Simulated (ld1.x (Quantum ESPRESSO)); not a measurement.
**Cu: generating and testing a TM potential**

Task: generate the file, and judge it by its errors in other configurations, its logarithmic derivatives, its ghosts and its cutoff.

Method: ld1.x (Quantum ESPRESSO) 7.5, PBE, fully relativistic.

### 1 The design

Typed settings, in words:

| Property | Result |
| --- | --- |
| element | copper (Cu, Z = 29) |
| type | norm-conserving Troullier–Martins (Kleinman–Bylander form) |
| frozen core | [Ar] |
| valence charge | 11 |
| reference configuration | 3d10 4s1 4p0 |
| partial waves | 4s (bound): rc 1.55 bohr; 3d (bound): rc 0.95 bohr; 4p (bound, empty): rc 4.20 bohr |
| local potential | the p channel |
| core correction | not asked for |

The outer shells as boxes (Hund's rule for the drawing; the calculation is spin-unpolarised):

```
[Ar] core
3d [↑↓][↑↓][↑↓][↑↓][↑↓]
4s [↑ ]
4p [  ][  ][  ]
```

The nodes and maxima of the atom's own shells, from an earlier all-electron run, set the scale for the radii.

All-electron outer shells of the reference configuration (PBE, scalar-relativistic, ld1.x):

```tsv
shell	level (eV)	outermost node (bohr)	outermost maximum (bohr)
3s	-114.70	0.29	0.61
3p	-72.14	0.26	0.62
3d	-5.04	–	0.60
4s	-4.61	0.89	2.27
4p	-0.70	0.97	3.65
```

### 2 Generation

File Cu.in:

```
 &input
   title='Cu', zed=29., rel=2, dft='PBE', iswitch=3,
   config='[Ar] 3d10 4s1 4p0', rel_dist='average',
   nld=5, rlderiv=4.55, eminld=-2.0, emaxld=5.0, deld=0.02
 /
 &inputp
   pseudotype=2, tm=.true., lloc=1,
   nlcc=.false.,
   file_pseudopw='Cu.UPF', file_wfcaegen='ae.wfc', file_wfcncgen='nc.wfc', file_beta='beta', file_chi='chi'
 /
3
4S  1  0   1.00   0.00  1.55  1.55  0.0
3D  3  2  10.00   0.00  0.95  0.95  0.0
4P  2  1   0.00   0.00  4.20  4.20  0.0
 &test
   configts(1)='3d10 4s1 4p0'
 /
```

Launch:

```bash
$ ld1.x < Cu.in > Cu.out
```

The output, Cu.out (without the banner and most projector matrices):

```text
     Program LD1 v.7.5
     --------------------------- All-electron run ----------------------------

     Cu
     dirac relativistic calculation

     atomic number is 29.00
     dft =PBE   lsd =0 sic =0 latt =0  beta=0.20 tr2=1.0E-14
     Exchange-correlation= PBE
                           (   1   4   3   4   0   0   0)
     mesh =1199 r(mesh) = 100.25372 a.u. xmin = -7.00 dx = 0.01250
     1 Ry =  13.60569312 eV, c = 137.03599908

     n l j   nl                  e(Ry)          e(Ha)          e(eV)
     Spin orbit split results
     1 0 0.5 1S 1( 2.00)      -650.3833      -325.1917     -8848.9156
     2 0 0.5 2S 1( 2.00)       -78.0636       -39.0318     -1062.1091
     2 1 0.5 2P 1( 2.00)       -68.3826       -34.1913      -930.3927
     2 1 1.5 2P 1( 4.00)       -66.8762       -33.4381      -909.8964
     3 0 0.5 3S 1( 2.00)        -8.4283        -4.2141      -114.6725
     3 1 0.5 3P 1( 2.00)        -5.4286        -2.7143       -73.8603
     3 1 1.5 3P 1( 4.00)        -5.2390        -2.6195       -71.2798
     3 2 1.5 3D 1( 4.00)        -0.3824        -0.1912        -5.2022
     3 2 2.5 3D 1( 6.00)        -0.3625        -0.1813        -4.9322
     4 0 0.5 4S 1( 1.00)        -0.3388        -0.1694        -4.6097
     4 1 0.5 4P 1( 0.00)        -0.0530        -0.0265        -0.7210
     4 1 1.5 4P 1( 0.00)        -0.0504        -0.0252        -0.6863
     Averaged results
     1 0     1S 1( 2.00)      -650.3833      -325.1917     -8848.9156
     2 0     2S 1( 2.00)       -78.0636       -39.0318     -1062.1091
     2 1     2P 1( 6.00)       -67.3783       -33.6892      -916.7285
     3 0     3S 1( 2.00)        -8.4283        -4.2141      -114.6725
     3 1     3P 1( 6.00)        -5.3022        -2.6511       -72.1400
     3 2     3D 1(10.00)        -0.3704        -0.1852        -5.0402
     4 0     4S 1( 1.00)        -0.3388        -0.1694        -4.6097
     4 1     4P 1( 0.00)        -0.0513        -0.0256        -0.6979

     final scf error:  5.6E-15 reached in  41 iterations

     Etot =   -3309.806908 Ry,   -1654.903454 Ha,  -45032.217090 eV

     Ekin =    3367.178104 Ry,    1683.589052 Ha,   45812.791976 eV
     Encl =   -7978.191599 Ry,   -3989.095799 Ha, -108548.826567 eV
     Eh   =    1436.386925 Ry,     718.193463 Ha,   19543.039713 eV
     Exc  =    -135.180339 Ry,     -67.590170 Ha,   -1839.222211 eV

     normalization and overlap integrals

     s(1S/1S) =  1.000000  <r> =   0.0521  <r2> =    0.0037  r(max) =   0.0341
     s(2S/2S) =  1.000000  <r> =   0.2350  <r2> =    0.0652  r(max) =   0.1960
     s(2P/2P) =  1.000000  <r> =   0.2041  <r2> =    0.0512  r(max) =   0.1565
     s(2P/2P) =  1.000000  <r> =   0.2074  <r2> =    0.0528  r(max) =   0.1585
     s(3S/3S) =  1.000000  <r> =   0.7118  <r2> =    0.5863  r(max) =   0.6112
     s(3P/3P) =  1.000000  <r> =   0.7421  <r2> =    0.6523  r(max) =   0.6112
     s(3P/3P) =  1.000000  <r> =   0.7530  <r2> =    0.6715  r(max) =   0.6189
     s(3D/3D) =  1.000000  <r> =   1.0397  <r2> =    1.5488  r(max) =   0.6036
     s(3D/3D) =  1.000000  <r> =   1.0528  <r2> =    1.5951  r(max) =   0.6036
     s(4S/4S) =  1.000000  <r> =   2.9363  <r2> =   10.2164  r(max) =   2.2710
     s(4P/4P) =  1.000000  <r> =   5.1181  <r2> =   32.6442  r(max) =   3.6064
     s(4P/4P) =  1.000000  <r> =   5.2119  <r2> =   33.8482  r(max) =   3.6977

     ------------------------ End of All-electron run ------------------------

     --------------------- Generating NC pseudopotential ---------------------

      Generating local pot.: lloc=1, j= 0.50, matching radius rcloc =   4.2000

      Generating local pot.: lloc=1, j= 1.50, matching radius rcloc =   4.2000

     Fully relativistic calculation: |psi|^2

     Wfc 4S LC norm =  0.99997028 SC norm =  0.00002932 missing  0.00000040

     Wfc 3D LC norm =  0.99975171 SC norm =  0.00024829 missing  0.00000000

     Wfc 3D LC norm =  0.99975514 SC norm =  0.00024483 missing  0.00000003

      Wfc   4S  rcut= 1.541  Using Troullier-Martins method

      Wfc   3D  rcut= 0.959  Using Troullier-Martins method

      Wfc   3D  rcut= 0.959  Using Troullier-Martins method

     ------------------- End of pseudopotential generation -------------------

     [... the all-electron block is printed once more ...]


     Computing logarithmic derivative in   4.54475
     Computing logarithmic derivative in   4.54475
     Computing the partial wave expansion
     R is outside the sphere for l=    0 j= 0.50
       no projector for channel:   1
       no projector for channel:   1
     R is outside the sphere for l=    2 j= 1.50
     R is outside the sphere for l=    2 j= 2.50

     ---------------------- Testing the pseudopotential ----------------------

     Cu
     dirac relativistic calculation

     atomic number is 29.00   valence charge is 11.00
     dft =PBE   lsd =0 sic =0 latt =0  beta=0.20 tr2=1.0E-14
     mesh =1199 r(mesh) = 100.25372 xmin = -7.00 dx = 0.01250

     n l  j  nl             e AE (Ry)       e PS (Ry)    De AE-PS (Ry)
     3 2 1.5 3D   1( 4.00)       -0.38235       -0.38226       -0.00010
     3 2 2.5 3D   1( 6.00)       -0.36251       -0.36257        0.00006
     1 0 0.5 4S   1( 1.00)       -0.33881       -0.33881       -0.00000
     2 1 0.5 4P   1( 0.00)       -0.05300       -0.05127       -0.00172
     2 1 1.5 4P   1( 0.00)       -0.05044       -0.05127        0.00083

     eps = 2.5E-15  iter = 24

     Etot =   -3309.806908 Ry,   -1654.903454 Ha,  -45032.217090 eV
     Etotps =   -98.868965 Ry,     -49.434483 Ha,   -1345.180800 eV

     Ekin =     164.911642 Ry,      82.455821 Ha,    2243.737190 eV
     Encl =    -189.864720 Ry,     -94.932360 Ha,   -2583.241117 eV
     Ehrt =      99.537955 Ry,      49.768977 Ha,    1354.282867 eV
     Ecxc =     -15.861139 Ry,      -7.930569 Ha,    -215.801786 eV
     Epseu=    -157.592703 Ry,     -78.796351 Ha,   -2144.157954 eV

     ---------------------- End of pseudopotential test ----------------------
```

Run time: 2 s. Hardware: 1 thread, shared host. This counts the later configuration tests of the new file too.

(Part 1 of 2 ends here.)
